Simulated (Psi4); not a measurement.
# AlCNClOF (SMILES O=C=[N][Al]([F])[Cl]) at BLYP/cc-pVDZ

What is the vertical ionisation energy of AlCNClOF at BLYP/cc-pVDZ? 

The results are computed with Psi4 1.11.

1 further run of the same task is left out (set aside as unsound or not needed). Runs told in other sessions of the task aren't counted.

### 1 The molecule

The species is AlCNClOF (6 atoms), meant as a singlet with charge 0. As SMILES, `O=C=[N][Al]([F])[Cl]`. The shape is that of a PBE0-D4/def2-TZVP optimisation. This is one conformer, not always the lowest.

Bond lengths: O1–C2 1.162 Å, C2–N3 1.197 Å, N3–Al4 1.741 Å, Al4–F5 1.632 Å, Al4–Cl6 2.064 Å. Angles: O1–C2–N3 179.5°, C2–N3–Al4 174.7°, N3–Al4–F5 119.2°, N3–Al4–Cl6 121.4°, F5–Al4–Cl6 119.4°.

### 2 A single-point energy at BLYP/cc-pVDZ

Input file job.json:

```json
{
  "schema_name": "qcschema_input",
  "schema_version": 1,
  "molecule": {
    "schema_name": "qcschema_molecule",
    "schema_version": 2,
    "symbols": ["O", "C", "N", "Al", "F", "Cl"],
    "geometry": [-3.26166729, -0.56937448, 4.44822632, -1.95492168, -0.46241598, 2.68643466, -0.60735798, -0.37095324, 0.87267552, 1.31298171, 0.06254993, -1.76387036, 2.60631027, -2.39655067, -3.10368619, 1.98421243, 3.61580197, -3.22727428],
    "molecular_charge": 0,
    "molecular_multiplicity": 1,
    "fix_symmetry": "c1",
    "fix_com": true,
    "fix_orientation": true
  },
  "driver": "energy",
  "model": {
    "method": "blyp",
    "basis": "cc-pVDZ"
  },
  "keywords": {
    "puream": true,
    "e_convergence": 1e-09,
    "d_convergence": 1e-08,
    "scf_type": "pk",
    "dft_radial_points": 99,
    "dft_spherical_points": 590
  }
}
```

Started as:

```
psi4 --qcschema job.json -n 1 --memory 2200MB
```

stdout:

```text
[...]
  Running in c1 symmetry.
[...]
  Nuclear repulsion =  298.716656658185684
[...]
  Multiplicity = 1
[...]
  Nalpha       = 30
  Nbeta        = 30
[...]
    Number of basis functions: 92
[...]
   @RKS iter   1:  -970.29486486469636   -7.50960e-02   1.11777e-02 DIIS/ADIIS
[...]
   @RKS iter  13:  -970.72667433106403   -2.04636e-12   7.70516e-09 DIIS
[...]
    Orbital Energies [Eh]
    ---------------------
    Doubly Occupied:
       1A   -100.750561     2A    -55.544175     3A    -24.292745
       4A    -18.846757     5A    -14.040621     6A    -10.064895
       7A     -9.182997     8A     -7.011931     9A     -7.007053
      10A     -7.006022    11A     -4.018906    12A     -2.632120
      13A     -2.628340    14A     -2.627307    15A     -1.059728
      16A     -1.020178    17A     -0.852387    18A     -0.753158
      19A     -0.514260    20A     -0.443926    21A     -0.415765
      22A     -0.414985    23A     -0.406356    24A     -0.370808
      25A     -0.362164    26A     -0.347299    27A     -0.306508
      28A     -0.300449    29A     -0.274999    30A     -0.268035
[...]
  @RKS Final Energy:  -970.72667433106403
   => Energetics <=
    Nuclear Repulsion Energy =            298.7166566581856841
    One-Electron Energy =               -1935.2965544037954260
    Two-Electron Energy =                 744.2633811445715537
    DFT Exchange-Correlation Energy =     -78.4101577300258725
    Empirical Dispersion Energy =           0.0000000000000000
    VV10 Nonlocal Energy =                  0.0000000000000000
    Total Energy =                       -970.7266743310640322
[...]
 Multipole Moments:
 ------------------------------------------------------------------------------------
     Multipole            Electronic (a.u.)      Nuclear  (a.u.)        Total (a.u.)
 ------------------------------------------------------------------------------------
 L = 1.  Multiply by 2.5417464519 to convert [e a0] to [Debye]
 Dipole X            :        -32.1437701           32.1827917            0.0390216
 Dipole Y            :        -30.6415307           30.7866622            0.1451314
 Dipole Z            :         47.8399540          -47.9140060           -0.0740520
 Magnitude           :                                                    0.1675396
[...]
```

The result, in JSON:

```text
{
 "driver": "energy",
 "model": {
  "method": "blyp",
  "basis": "cc-pVDZ"
 },
 "success": true,
 "return_result": -970.726674331064,
 "properties": {
  "calcinfo_nbasis": 92,
  "calcinfo_nmo": 92,
  "calcinfo_nalpha": 30,
  "calcinfo_nbeta": 30,
  "calcinfo_natom": 6,
  "nuclear_repulsion_energy": 298.7166566581857,
  "return_energy": -970.726674331064,
  "scf_one_electron_energy": -1935.2965544037954,
  "scf_two_electron_energy": 744.2633811445716,
  "scf_xc_energy": -78.41015773002587,
  "scf_dipole_moment": [0.03902158850095816, 0.14513141829552367, -0.07405198000108015],
  "scf_total_energy": -970.726674331064,
  "scf_iterations": 13
 }
}
```

Wall time 14 s (1 thread of Intel Xeon 6975P-C (Granite Rapids), shared host); peak memory 1.1 GiB.

### 3 The doublet cation at the same level

Input file input.inp:

```
memory 2200 MB

molecule {
  1 2
  O     -1.726000    -0.301300     2.353900
  C     -1.034500    -0.244700     1.421600
  N     -0.321400    -0.196300     0.461800
  Al     0.694800     0.033100    -0.933400
  F      1.379200    -1.268200    -1.642400
  Cl     1.050000     1.913400    -1.707800
  symmetry c1
  no_reorient
  no_com
}

set {
  reference uks
  puream true
  e_convergence 1e-09
  d_convergence 1e-08
  scf_type pk
  dft_radial_points 99
  dft_spherical_points 590
  maxiter 100
}

energy_value = energy('blyp/cc-pVDZ')
```

Started as:

```
psi4 input.inp input.out -n 1
```

input.out:

```text
[...]
  Running in c1 symmetry.
[...]
  Nuclear repulsion =  298.716656571062970
[...]
  Multiplicity = 2
[...]
  Nalpha       = 30
  Nbeta        = 29
[...]
    Number of basis functions: 92
[...]
   @UKS iter   1:  -969.84420991998275    3.75559e-01   1.09404e-02 ADIIS/DIIS
[...]
   @UKS iter  20:  -970.34019352948735   -1.13687e-12   1.92436e-09 DIIS
[...]
   @S^2 Observed:                7.538607556E-01
[...]
    Orbital Energies [Eh]
    ---------------------
    Alpha Occupied:
       1A   -100.992613     2A    -55.767591     3A    -24.493184
       4A    -19.118697     5A    -14.318677     6A    -10.316099
       7A     -9.423623     8A     -7.253030     9A     -7.250383
      10A     -7.245109    11A     -4.241391    12A     -2.853986
      13A     -2.850735    14A     -2.850504    15A     -1.278074
      16A     -1.256637    17A     -1.121659    18A     -0.986763
      19A     -0.767445    20A     -0.687409    21A     -0.673461
      22A     -0.659494    23A     -0.609754    24A     -0.582452
      25A     -0.554677    26A     -0.553090    27A     -0.545693
      28A     -0.527969    29A     -0.527797    30A     -0.519312
    Alpha Virtual:
[...]
  @UKS Final Energy:  -970.34019352948735
   => Energetics <=
    Nuclear Repulsion Energy =            298.7166565710629698
    One-Electron Energy =               -1921.3530528114795288
    Two-Electron Energy =                 730.3302620232620939
    DFT Exchange-Correlation Energy =     -78.0340593123328716
    Empirical Dispersion Energy =           0.0000000000000000
    VV10 Nonlocal Energy =                  0.0000000000000000
    Total Energy =                       -970.3401935294873510
  UHF NO Occupations:
  HONO-2 :   28  A 1.9996718
  HONO-1 :   29  A 1.9988248
[...]
 Multipole Moments:
 ------------------------------------------------------------------------------------
     Multipole            Electronic (a.u.)      Nuclear  (a.u.)        Total (a.u.)
 ------------------------------------------------------------------------------------
 L = 1.  Multiply by 2.5417464519 to convert [e a0] to [Debye]
 Dipole X            :        -32.1656629           32.1827918            0.0171289
 Dipole Y            :        -29.9088905           30.7866621            0.8777717
 Dipole Z            :         47.7527422          -47.9140059           -0.1612637
 Magnitude           :                                                    0.8926268
[...]
```

It took 22 s on 1 thread of Intel Xeon 6975P-C (Granite Rapids), shared host; peak memory 1.1 GiB.

### 4 What came out

Level: BLYP/cc-pVDZ.

| quantity | value |
| --- | --- |
| singlet AlCNClOF: total energy | -970.72667 Eh |
| singlet AlCNClOF: dipole moment | 0.43 D |
| singlet AlCNClOF: HOMO energy | -7.29 eV |
| singlet AlCNClOF: LUMO energy | -1.73 eV |
| singlet AlCNClOF: HOMO–LUMO gap | 5.57 eV |
| doublet cation: total energy | -970.34019 Eh |
| doublet cation: HOMO energy (highest over α and β) | -13.96 eV |
| doublet cation: LUMO energy (lowest over α and β) | -13.61 eV |
| doublet cation: ⟨S²⟩ | 0.754 |
| vertical ionisation energy (to the doublet cation) | 10.517 eV |

**Reading.** The vertical ionisation energy comes to 10.52 eV (1015 kJ/mol). −ε(HOMO) before ionisation, 7.29 eV, is 3.22 eV below this ionisation energy.
